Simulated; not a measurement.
# C: one candidate of a structure search

Where does this trial cell of C go when cell and atoms are let free?

Program: an electronic-structure code. Level of theory: DFT PBE, scalar-relativistic, plane waves, PAW. These are calculated values, not measurements.

## 1. The system as given

Symmetry: I4_1/acd, No. 142, tetragonal system. The conventional cell has a = 5.645 Å, b = 5.645 Å, c = 3.901 Å, α = 90.00°, β = 90.00°, γ = 90.00°. Around C (site symmetry -4) lie 4 C at 1.51 Å. Around C (site symmetry 2) lie 4 C at 1.51 to 1.54 Å.

Structure file:

```cif
data_structure
_symmetry_space_group_name_H-M 'P 1'
_symmetry_Int_Tables_number 1
_cell_length_a 4.4426
_cell_length_b 4.4426
_cell_length_c 4.4426
_cell_angle_alpha 101.114
_cell_angle_beta 101.114
_cell_angle_gamma 127.913
_cell_volume 62.15
loop_
_atom_site_label
_atom_site_type_symbol
_atom_site_fract_x
_atom_site_fract_y
_atom_site_fract_z
_atom_site_occupancy
C1 C 0.50000 0.50000 0.00000 1
C2 C 0.25000 0.75000 0.50000 1
C3 C 0.75000 0.25000 0.50000 1
C4 C 0.00000 0.00000 0.00000 1
C5 C 0.89433 0.89433 0.28866 1
C6 C 0.60567 0.60567 0.71134 1
C7 C 0.64433 0.85567 0.50000 1
C8 C 0.35567 0.14433 0.50000 1
C9 C 0.85567 0.35567 0.21134 1
C10 C 0.14433 0.64433 0.78866 1
C11 C 0.10567 0.39433 0.00000 1
C12 C 0.39433 0.10567 0.00000 1
```

The cell is invented: 4-connected net of one element (I4_1/acd, No. 142). Lengths come from tabulated atomic sizes and are only a guess.

## 2. A first look at the guess

Input file input.yaml:

```yaml
crystal:
  lattice:
    - [-2.82244541, 2.82244541, 1.95055045]
    - [2.82244541, -2.82244541, 1.95055045]
    - [2.82244541, 2.82244541, -1.95055045]
  atoms:
    - { symbol: C, position: [0.5, 0.5, 0.0] }
    - { symbol: C, position: [0.25, 0.75, 0.5] }
    - { symbol: C, position: [0.75, 0.25, 0.5] }
    - { symbol: C, position: [0.0, 0.0, 0.0] }
    - { symbol: C, position: [0.89433204, 0.89433204, 0.28866409] }
    - { symbol: C, position: [0.60566796, 0.60566796, 0.71133591] }
    - { symbol: C, position: [0.64433204, 0.85566796, 0.5] }
    - { symbol: C, position: [0.35566796, 0.14433204, 0.5] }
    - { symbol: C, position: [0.85566796, 0.35566796, 0.21133591] }
    - { symbol: C, position: [0.14433204, 0.64433204, 0.78866409] }
    - { symbol: C, position: [0.10566796, 0.39433204, 0.0] }
    - { symbol: C, position: [0.39433204, 0.10566796, 0.0] }
basis:
  ecutwfc: 420
kpoints:
  mp_grid: { grid: [6, 6, 6] }
hamiltonian:
  xc: pbe
scf:
  occupations: { method: gaussian, width: 0.1 }
  lower_state_search: "off"
output:
  forces: true
  stress: true
  eigenvalues: true
```

The run is started by

```sh
dft run input.yaml --threads 1 --pin off --max-ram 2560MiB --backend cpu --events-out ev --progress --plain --runs-dir out
```

Output, cut to the lines that bear on the results:

```text
Warning: RAYON_NUM_THREADS=1 ignored (pool sized by the plan → 1); use --threads N
[...]
Pseudopotentials: kind: paw
Pseudopotential: C, paw, valence charge 4, recommended cutoff 420 eV (normal), C.paw
Functional definition: PBE
[...]
Crystal: 12 atoms, lattice volume = 62.154 Å³
Basis set: ecut = 420 eV, 1223 PW (Γ), exchange–correlation on 60×60×60 points (8 copies of the dense FFT grid, shifted against one another)
Bands: 36, of which v1, the nominal top of the filled ones, is band 24 counted from 1 (23 counted from 0)
Symmetry: 16 space group operations
Space group: I41/acd (ITA 142), of the structure as read, at distance tolerance 4.0e-5 Å
k-points: 30 of 216
[...]
Entropy (-TS):   -0.002084 eV (-0.174 meV/atom)
Fermi energy:    16.674328 eV
[...]
--- Forces (eV/Å), atoms counted from 1 ---
  atom   1  C      0.00000000     0.00000000    -0.00000000
  atom   2  C      0.00000000    -0.00000000    -0.00000000
  atom   3  C      0.00000000     0.00000000    -0.00000000
  atom   4  C      0.00000000     0.00000000    -0.00000000
  atom   5  C     -0.79582306    -0.79582306     0.00000000
  atom   6  C      0.79582306     0.79582306     0.00000000
  atom   7  C      0.79582306    -0.79582306     0.00000000
  atom   8  C     -0.79582306     0.79582306     0.00000000
[...]
--- Stress (GPa, compression-positive) ---
      136.810981       0.000000      -0.000000
        0.000000     136.810981      -0.000000
       -0.000000       0.000000      38.729738
  P = ⅓ Tr σ = 104.1172 GPa (1041.172 kbar)
--- Band table (eV; the first three rows and the last of 30) ---
[...]
```

It took 3.1 s on 1 thread of Arm Neoverse V2, shared host; peak memory 0.32 GiB.

The probe gives pressure 104.1 GPa, largest force 1.13 eV/Å, gap on this mesh none (metal). A cheap, loose relaxation comes first.

## 3. Spin check on a coarse mesh

Input file input.yaml:

```yaml
crystal:
  lattice:
    - [-2.82244541, 2.82244541, 1.95055045]
    - [2.82244541, -2.82244541, 1.95055045]
    - [2.82244541, 2.82244541, -1.95055045]
  atoms:
    - { symbol: C, position: [0.5, 0.5, 0.0], spin: 1.0 }
    - { symbol: C, position: [0.25, 0.75, 0.5], spin: 1.0 }
    - { symbol: C, position: [0.75, 0.25, 0.5], spin: 1.0 }
    - { symbol: C, position: [0.0, 0.0, 0.0], spin: 1.0 }
    - { symbol: C, position: [0.89433204, 0.89433204, 0.28866409], spin: 1.0 }
    - { symbol: C, position: [0.60566796, 0.60566796, 0.71133591], spin: 1.0 }
    - { symbol: C, position: [0.64433204, 0.85566796, 0.5], spin: 1.0 }
    - { symbol: C, position: [0.35566796, 0.14433204, 0.5], spin: 1.0 }
    - { symbol: C, position: [0.85566796, 0.35566796, 0.21133591], spin: 1.0 }
    - { symbol: C, position: [0.14433204, 0.64433204, 0.78866409], spin: 1.0 }
    - { symbol: C, position: [0.10566796, 0.39433204, 0.0], spin: 1.0 }
    - { symbol: C, position: [0.39433204, 0.10566796, 0.0], spin: 1.0 }
basis:
  ecutwfc: 420
kpoints:
  mp_grid: { grid: [6, 6, 6] }
hamiltonian:
  xc: pbe
scf:
  occupations: { method: gaussian, width: 0.1 }
  lower_state_search: "off"
output:
  forces: true
  stress: true
  eigenvalues: true
  populations: true
magnetization:
  spin_polarized: true
```

The run is started by

```sh
dft run input.yaml --threads 1 --pin off --max-ram 2560MiB --backend cpu --events-out ev --progress --plain --runs-dir out
```

Output, cut to the lines that bear on the results:

```text
[...]
SCF converged after 13 iterations
Magnetization: 0.0000 μB (24.0000 up, 24.0000 down)
Absolute magnetization: 0.0000 μB (∫|ρ↑−ρ↓|, with the PAW one-centre terms)
Spin contamination: 0.0000 ħ² per cell (⟨S²⟩ above its minimum at these occupations)
[...]
Free energy (F): -2979.186877 eV
[...]
E sigma→0 (E₀):  -2979.185835 eV
Entropy (-TS):   -0.002084 eV (-0.174 meV/atom)
Fermi energy:    16.674360 eV
[...]
  site symbol       q [e]    m [muB]
     0      C      3.8550    -0.0000
     1      C      3.8550    -0.0000
     2      C      3.8550    -0.0000
     3      C      3.8550    -0.0000
     4      C      4.0365     0.0000
     5      C      4.0365     0.0000
     6      C      4.0365     0.0000
     7      C      4.0365     0.0000
     8      C      4.0365     0.0000
     9      C      4.0365     0.0000
    10      C      4.0365     0.0000
    11      C      4.0365     0.0000
  spilling = 0.006006 (of n_electrons = 48.000000)
```

It took 13 s on 1 thread of Arm Neoverse V2, shared host; peak memory 0.37 GiB.

Per atom:

```tsv
atom	Löwdin electrons
C1	3.86
C2	3.86
C3	3.86
C4	3.86
C5	4.04
C6	4.04
C7	4.04
C8	4.04
C9	4.04
C10	4.04
C11	4.04
C12	4.04
```

The Löwdin counts miss 0.29 of the 48 electrons, which the atomic orbitals do not span, so they are no charges.

The same cell is solved with trial moments on C. The largest site moment that stays is 0.00 μB and the cell's total 0.00 μB. The workflow keeps spin only above 0.25 μB on a site, so the next run goes without spin.

(Part 1 of 3 ends here.)
